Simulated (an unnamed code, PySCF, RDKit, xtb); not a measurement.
# C3H10AlO+: from the formula to a structure

Only the formula C3H10AlO+ is given (charge +1). Aim: find the structure of lowest free energy at 400 K, then its properties.

The funnel: GFN2-xTB relaxations, single points with a density functional, relaxations at B3LYP/6-31G*, harmonic vibrations, and a last energy at a higher level. All values are calculated.

5 further runs of the same task are left out: 5 set aside as unsound or not needed.

### Step 1. Drawing up candidates

All bonding patterns within simple valence rules are listed by program: one Lewis structure each, at most two rings and one unusual centre or charged pair. O–O, O–halogen and N–halogen bonds and N–N–N chains are not drawn. That gives 24 candidates.

c032 C[O+](C)[CH2][AlH2]; c052 C[C@H]([AlH2])C[OH2+]; c143 [OH2+]CC[CH2][AlH2]; c154 CC[OH+][AlH][CH3]; c157 [CH3][AlH][CH2]C[OH2+]; c171 [CH3][Al]([CH3])[CH2][OH2+]; c180 C[CH2][AlH][OH+]C; c242 CC(C)[OH+][AlH2]; c319 C[OH+]C[CH2][AlH2]; c388 C[CH](C)[AlH][OH2+]; c480 C[CH2][AlH][CH2][OH2+]; c527 C[OH+][Al]([CH3])[CH3]; c610 CCC[OH+][AlH2]; c669 C[C](C)([OH2+])[AlH2]; c675 [CH3][AlH][C@H](C)[OH2+]; c795 C[OH+][C@H](C)[AlH2]; c821 CC[C@H]([OH2+])[AlH2]; c829 CC[CH2][AlH][OH2+]; c846 C[CH2][Al]([CH3])[OH2+]; c901 C[C@H]([OH2+])[CH2][AlH2]; c912 C[OH+][CH2][AlH][CH3]; c939 [CH3][AlH][O+](C)C; c940 CC[O+](C)[AlH2]; c984 CC[OH+][CH2][AlH2].

Candidates are built by distance geometry, with a force field where one applies, in up to four conformers (letters a to d).

### Step 2. Search with GFN2-xTB

All 74 starts are relaxed the same way. One of them, c157b (enumerated, embedded by distance geometry and UFF), in full:

The input, start.xyz:

```xyz
15
c157b
C      0.566997     0.462724     2.506580
C     -1.761059    -1.206979     0.611625
C     -2.969796    -0.351289     1.117817
Al    -0.027623    -0.232755     0.744866
O     -3.155495     0.758107     0.261082
H     -0.172059     0.147145     3.268807
H      0.662885     1.530757     2.492246
H      1.529154    -0.013072     2.750625
H      0.811927     0.060995    -0.569416
H     -1.655394    -2.115259     1.211461
H     -1.920104    -1.488000    -0.425072
H     -3.885113    -0.984323     1.087806
H     -2.828315    -0.068742     2.164039
H     -3.877834     1.317175     0.722462
H     -3.565775     0.469986    -0.556631
```

The run is started by

```sh
$ xtb start.xyz --gfn 2 --opt --chrg 1
```

The program printed, cut to the lines that bear on the results:

```text
* xtb version 6.7.1
[...]
          :  # basis functions                  36          :
[...]
          :  # electrons                        30          :
[...]
          :  Hamiltonian                  GFN2-xTB          :
[...]
          :  net charge                          1          :
          :  unpaired electrons                  0          :
[...]
   *** convergence criteria satisfied after 13 iterations ***
[...]
   *** GEOMETRY OPTIMIZATION CONVERGED AFTER 57 ITERATIONS ***
[...]
   *** convergence criteria satisfied after 3 iterations ***
[...]
         ::                     SUMMARY                     ::
         :::::::::::::::::::::::::::::::::::::::::::::::::::::
         :: total energy             -16.165553901744 Eh    ::
         :: gradient norm              0.000473248383 Eh/a0 ::
         :: HOMO-LUMO gap              4.439976036252 eV    ::
         ::.................................................::
         :: SCC energy               -16.343347271209 Eh    ::
         :: -> isotropic ES            0.126266855807 Eh    ::
         :: -> anisotropic ES         -0.015778542283 Eh    ::
         :: -> anisotropic XC         -0.003523509616 Eh    ::
         :: -> dispersion             -0.006217652147 Eh    ::
         :: repulsion energy           0.177793369465 Eh    ::
         :: add. restraining           0.000000000000 Eh    ::
         :: total charge               1.000000000000 e     ::
         :::::::::::::::::::::::::::::::::::::::::::::::::::::
[...]
        15        2.0000           -0.5346435             -14.5484 (HOMO)
        16                         -0.3714774             -10.1084 (LUMO)
[...]
          | TOTAL ENERGY              -16.165553901744 Eh   |
          | GRADIENT NORM               0.000473248383 Eh/α |
          | HOMO-LUMO GAP               4.439976036252 eV   |
           -------------------------------------------------
[...]
```

### Step 3. Distinct minima at GFN2-xTB

74 of the 74 relaxations converged; 7 ended on a minimum already found. 67 distinct structures remain, the lowest 22 here:

```csv
label,start,SMILES after,spin,energy (kcal/mol),note
c242b,drawn,CC(C)[OH+][AlH2],singlet,0.0,
c610c,drawn,CCC[OH+][AlH2],singlet,2.0,
c242a,drawn,CC(C)[OH+][AlH2],singlet,2.1,
c610b,drawn,CCC[OH+][AlH2],singlet,3.1,
c940a,drawn,CC[O+](C)[AlH2],singlet,7.2,
c154b,drawn,CC[OH+][AlH][CH3],singlet,7.4,
c154a,drawn,CC[OH+][AlH][CH3],singlet,8.0,
c154d,drawn,CC[OH+][AlH][CH3],singlet,8.3,
c940c,drawn,CC[O+](C)[AlH2],singlet,9.0,
c940b,drawn,CC[O+](C)[AlH2],singlet,9.0,
c610d,drawn,CCC[OH+][AlH2],singlet,9.1,
c610a,drawn,CCC[OH+][AlH2],singlet,9.1,
c829d,drawn,CC[CH2][AlH][OH2+],singlet,12.7,
c052b,drawn,[CH3][CH][CH2][AlH2][OH2] ‡,singlet,13.2,bonds changed
c939b,drawn,[CH3][AlH][O+](C)C,singlet,13.3,
c527a,drawn,C[OH+][Al]([CH3])[CH3],singlet,15.5,
c829b,drawn,CC[CH2][AlH][OH2+],singlet,16.0,
c846a,drawn,C[CH2][Al]([CH3])[OH2+],singlet,17.7,
c846b,drawn,C[CH2][Al]([CH3])[OH2+],singlet,17.8,
c829a,drawn,CC[CH2][AlH][OH2+],singlet,18.9,
c180c,drawn,C[CH2][AlH][OH+]C,singlet,19.2,
c388b,drawn,C[CH](C)[AlH][OH2+],singlet,19.6,
```

‡ marks the bonded skeleton alone, with all bonds drawn single: no Lewis structure was assigned that passes a check against the bond lengths.

### Step 4. Screening with a density functional

A choice of the minima (the low ones first, few conformers of a pattern, up to a cap) and the lowest that fell apart get a single point at r2SCAN-D4/def2-SVP on the tight-binding geometry, and one at HF/STO-3G for comparison. The lowest singlets are also tried as triplets at the same geometry (label ending in t). Within 40 kcal/mol but not screened, among others: c154d, c940b, c610d, c610a, c829a, c388b, c388c, c180b, c180d, c180a and 1 more. The first, c242b:

The input, input.yaml:

```yaml
crystal:
  periodic: [false, false, false]
  atoms:
    - {symbol: C, position_ang: [-0.391303, -1.737287, -0.399135]}
    - {symbol: C, position_ang: [-1.251490, -0.760866, 0.376522]}
    - {symbol: C, position_ang: [-1.092034, -0.883776, 1.878047]}
    - {symbol: Al, position_ang: [0.784319, 0.654820, -0.959586]}
    - {symbol: O, position_ang: [-0.769221, 0.569401, -0.054067]}
    - {symbol: H, position_ang: [0.665874, -1.614161, -0.109363]}
    - {symbol: H, position_ang: [-0.499628, -1.573031, -1.480089]}
    - {symbol: H, position_ang: [-0.676853, -2.765321, -0.182567]}
    - {symbol: H, position_ang: [-2.303220, -0.843744, 0.081978]}
    - {symbol: H, position_ang: [-0.046455, -0.757690, 2.157369]}
    - {symbol: H, position_ang: [-1.691233, -0.142348, 2.402417]}
    - {symbol: H, position_ang: [-1.422847, -1.866196, 2.204075]}
    - {symbol: H, position_ang: [-1.334065, 1.257088, 0.328880]}
    - {symbol: H, position_ang: [1.967473, 0.936183, -0.049184]}
    - {symbol: H, position_ang: [0.598263, 0.864709, -2.451845]}
basis:
  gaussian:
    orbitals: def2-SVP
total_charge: 1
hamiltonian:
  xc: {name: r2SCAN}
  dispersion: d4
scf:
  lower_state_search: off
```

The run is started by

```sh
$ dft run input.yaml --threads 2 --pin off --max-ram 4350MiB --events-out events.jsonl --progress --plain --runs-dir runs
```

The program printed, cut to the lines that bear on the results:

```text
Warning: RAYON_NUM_THREADS=2 ignored (pool sized by the plan → 2); use --threads N
Functional definition: r2SCAN
  name "r2SCAN"
[...]
1390 factors; their error is unknown
[...]
mean field -11901.65040832 eV, -437.3775852775 hartree, gradient 7.8e-6 eV, S^2 0.000000; 0 other end points of the search recorded, 0 dependent functions left out
reference -11901.65042106 eV, -437.3775857454 hartree; 24, 24 occupied and 100, 100 virtual orbitals, 1390 factors
Total energy: -11901.71758844 eV, -437.3800541014 hartree
Checks for a lower state left out: stability, starts, cluster_reference, orbital_swaps, neighbouring_geometries, increment
```

It took 2.4 s on 2 threads of Arm Neoverse V1, shared host; peak memory 0.15 GiB.

Relative energies in kcal/mol, each column from its lowest structure that stays in one piece:

| label | SMILES | spin | GFN2-xTB | HF/STO-3G | r2SCAN-D4/def2-SVP |
| --- | --- | --- | --- | --- | --- |
| c846b | C[CH2][Al]([CH3])[OH2+] | singlet | 17.8 | 5.2 | 0.0 |
| c846a | C[CH2][Al]([CH3])[OH2+] | singlet | 17.7 | 5.5 | 1.4 |
| c527a | C[OH+][Al]([CH3])[CH3] | singlet | 15.5 | 0.0 | 3.9 |
| c154a | CC[OH+][AlH][CH3] | singlet | 8.0 | 7.7 | 13.0 |
| c154b | CC[OH+][AlH][CH3] | singlet | 7.4 | 7.7 | 13.5 |
| c829d | CC[CH2][AlH][OH2+] | singlet | 12.7 | 20.3 | 14.2 |
| c829b | CC[CH2][AlH][OH2+] | singlet | 16.0 | 19.2 | 15.8 |
| c939b | [CH3][AlH][O+](C)C | singlet | 13.3 | 9.1 | 23.0 |
| c242a | CC(C)[OH+][AlH2] | singlet | 2.1 | 18.7 | 23.7 |
| c180c | C[CH2][AlH][OH+]C | singlet | 19.2 | 17.9 | 23.9 |
| c052b | [CH3][CH][CH2][AlH2][OH2] ‡ | singlet | 13.2 | 59.0 | 25.6 |
| c242b | CC(C)[OH+][AlH2] | singlet | 0.0 | 24.1 | 26.4 |
| c610b | CCC[OH+][AlH2] | singlet | 3.1 | 26.2 | 27.1 |
| c610c | CCC[OH+][AlH2] | singlet | 2.0 | 26.9 | 28.2 |
| c940c | CC[O+](C)[AlH2] | singlet | 9.0 | 19.2 | 34.3 |
| c940a | CC[O+](C)[AlH2] | singlet | 7.2 | 24.9 | 37.3 |
| c901c | [CH3][CH][CH2][AlH2].[OH2] ‡ | singlet | 55.2 | 117.6 | 60.3 |
| c846bt | C[CH2][Al]([CH3])[OH2+] | triplet | – | – | 115.7 |
| c527at | C[OH+][Al]([CH3])[CH3] | triplet | – | – | 129.7 |

‡ marks the bonded skeleton alone, with all bonds drawn single: no Lewis structure was assigned that passes a check against the bond lengths.

Measured from c846b, GFN2-xTB misplaces c940a by 48 kcal/mol against r2SCAN-D4/def2-SVP, so minima dropped on its energies alone could hide the lowest isomer.

### Step 5. Refinement at B3LYP/6-31G*

6 candidates are relaxed at B3LYP/6-31G* (chosen among the lowest in one piece). The first, c846b:

The input, input.yaml:

```yaml
crystal:
  periodic: [false, false, false]
  atoms:
    - {symbol: C, position_ang: [-1.042274, 2.406565, -0.074192]}
    - {symbol: C, position_ang: [-1.481785, 0.925386, -0.168198]}
    - {symbol: C, position_ang: [0.674680, -2.133030, -1.167663]}
    - {symbol: Al, position_ang: [-0.067327, -0.373940, -0.700423]}
    - {symbol: O, position_ang: [1.464914, 0.712304, -0.833020]}
    - {symbol: H, position_ang: [-0.278580, 2.552339, 0.691376]}
    - {symbol: H, position_ang: [-0.674311, 2.778133, -1.031760]}
    - {symbol: H, position_ang: [-1.897129, 3.020252, 0.203348]}
    - {symbol: H, position_ang: [-1.910313, 0.621978, 0.798085]}
    - {symbol: H, position_ang: [-2.317631, 0.849523, -0.879179]}
    - {symbol: H, position_ang: [1.107852, -2.141638, -2.176623]}
    - {symbol: H, position_ang: [-0.091314, -2.914146, -1.143130]}
    - {symbol: H, position_ang: [1.466914, -2.441584, -0.473128]}
    - {symbol: H, position_ang: [1.430172, 1.666584, -0.658525]}
    - {symbol: H, position_ang: [2.369171, 0.457412, -1.070096]}
basis:
  gaussian:
    orbitals: 6-31G_st_-spherical.json
total_charge: 1
magnetization:
  spin_polarized: false
  initial_magnetization: 0
hamiltonian:
  xc: {name: B3LYP}
scf:
  lower_state_search: off
relax:
  f_tol: 0.003
```

The basis set 6-31G* is read from a file made from the Basis Set Exchange's data (not shown).

The run is started by

```sh
$ dft run input.yaml --threads 2 --pin off --max-ram 4350MiB --events-out events.jsonl --progress --plain --runs-dir runs
```

The program printed, cut to the lines that bear on the results:

```text
Warning: RAYON_NUM_THREADS=2 ignored (pool sized by the plan → 2); use --threads N
[...]
Functional definition: B3LYP
  name "B3LYP"
[...]
1140 factors; integrals over basis functions are off by at most 4.2e-4 eV
[...]
mean field -11912.66049802 eV, -437.7821986110 hartree, gradient 4.0e-6 eV, S^2 0.000000; 0 other end points of the search recorded, 0 dependent functions left out
[...]
Atom 11 at    -0.247355    -2.824100    -1.058656 Å, force     0.000093     0.000376    -0.000005 eV/Å
Atom 12 at     1.370992    -2.478619    -0.438902 Å, force    -0.000286     0.000129    -0.000215 eV/Å
Atom 13 at     1.526833     1.784609    -0.702228 Å, force    -0.000471     0.000746     0.000206 eV/Å
Atom 14 at     2.479523     0.563255    -1.103476 Å, force     0.000719     0.000946     0.000010 eV/Å
Dipole moment:     0.785986     0.124735    -0.149070 e Å
Checks for a lower state left out: stability, starts, cluster_reference, orbital_swaps, neighbouring_geometries, increment
```

Wall time 26 s (2 threads of Arm Neoverse V1, shared host); peak memory 0.18 GiB.

Energy change by step (eV): 0.0000, -0.0569, -0.0721, -0.0747, -0.0750, -0.0751, -0.0751, -0.0751, -0.0751, -0.0751, -0.0751.

After the run. Bond lengths: C1–C2 1.545 Å, C2–Al4 1.948 Å, C3–Al4 1.936 Å, Al4–O5 1.937 Å, C1–H6 1.098 Å, C1–H7 1.098 Å, C1–H8 1.095 Å, C2–H9 1.100 Å, C2–H10 1.100 Å, C3–H11 1.097 Å, C3–H12 1.096 Å, C3–H13 1.097 Å, O5–H14 0.977 Å, O5–H15 0.976 Å. Some angles: C1–C2–Al4 116.5°, C2–Al4–C3 148.3°, C2–Al4–O5 104.5°, C3–Al4–O5 107.2°, C1–C2–H9 110.1°, C1–C2–H10 110.1°, Al4–C2–H9 107.4°, Al4–C2–H10 107.4°, C2–C1–H6 112.2°, C2–C1–H7 112.2°.

### Step 6. The relaxed candidates

```csv
label,spin,r2SCAN-D4/def2-SVP (kcal/mol),"B3LYP/6-31G*, relaxed (kcal/mol)",time
c527a,singlet,3.9,0.0,26 s
c846b,singlet,0.0,1.4,26 s
c846a,singlet,1.4,1.9,19 s
c154a,singlet,13.0,7.4,41 s
c154b,singlet,13.5,9.1,19 s
c829d,singlet,14.2,14.8,42 s
```

c527a: Bond lengths: C2–Al4 1.936 Å, C3–Al4 1.937 Å, C1–O5 1.480 Å, Al4–O5 1.907 Å, C1–H6 1.090 Å, C1–H7 1.090 Å, C1–H8 1.088 Å, O5–H9 0.975 Å, C2–H10 1.096 Å, C2–H11 1.097 Å, C2–H12 1.097 Å, C3–H13 1.097 Å, C3–H14 1.096 Å, C3–H15 1.098 Å. Some angles: C2–Al4–C3 144.2°, C2–Al4–O5 109.5°, C3–Al4–O5 106.4°, C1–O5–Al4 131.1°, Al4–C2–H10 109.9°, Al4–C2–H11 112.4°, Al4–C2–H12 112.4°, Al4–C3–H13 112.3°, Al4–C3–H14 110.1°, Al4–C3–H15 112.3°.

c846b: Bond lengths: C1–C2 1.545 Å, C2–Al4 1.948 Å, C3–Al4 1.936 Å, Al4–O5 1.937 Å, C1–H6 1.098 Å, C1–H7 1.098 Å, C1–H8 1.095 Å, C2–H9 1.100 Å, C2–H10 1.100 Å, C3–H11 1.097 Å, C3–H12 1.096 Å, C3–H13 1.097 Å, O5–H14 0.977 Å, O5–H15 0.976 Å. Some angles: C1–C2–Al4 116.5°, C2–Al4–C3 148.3°, C2–Al4–O5 104.5°, C3–Al4–O5 107.2°, C1–C2–H9 110.1°, C1–C2–H10 110.1°, Al4–C2–H9 107.4°, Al4–C2–H10 107.4°, C2–C1–H6 112.2°, C2–C1–H7 112.2°.

c846a: Bond lengths: C1–C2 1.548 Å, C2–Al4 1.947 Å, C3–Al4 1.937 Å, Al4–O5 1.945 Å, C1–H6 1.095 Å, C1–H7 1.095 Å, C1–H8 1.095 Å, C2–H9 1.100 Å, C2–H10 1.100 Å, C3–H11 1.097 Å, C3–H12 1.098 Å, C3–H13 1.096 Å, O5–H14 0.976 Å, O5–H15 0.976 Å. Some angles: C1–C2–Al4 114.4°, C2–Al4–C3 147.7°, C2–Al4–O5 106.6°, C3–Al4–O5 105.7°, C1–C2–H9 109.9°, C1–C2–H10 109.9°, Al4–C2–H9 108.5°, Al4–C2–H10 108.4°, C2–C1–H6 112.0°, C2–C1–H7 112.0°.

c154a: Bond lengths: C1–C2 1.510 Å, C3–Al4 1.932 Å, C2–O5 1.508 Å, Al4–O5 1.879 Å, C1–H6 1.096 Å, C1–H7 1.094 Å, C1–H8 1.096 Å, C2–H9 1.092 Å, C2–H10 1.090 Å, O5–H11 0.977 Å, Al4–H12 1.565 Å, C3–H13 1.096 Å, C3–H14 1.097 Å, C3–H15 1.097 Å. Some angles: C1–C2–O5 110.3°, C3–Al4–O5 113.0°, C2–O5–Al4 131.8°, C1–C2–H9 113.6°, C1–C2–H10 113.3°, O5–C2–H9 105.6°, O5–C2–H10 103.6°, C2–C1–H6 111.9°, C2–C1–H7 111.8°, C2–C1–H8 108.3°.

(Part 1 of 3 ends here.)
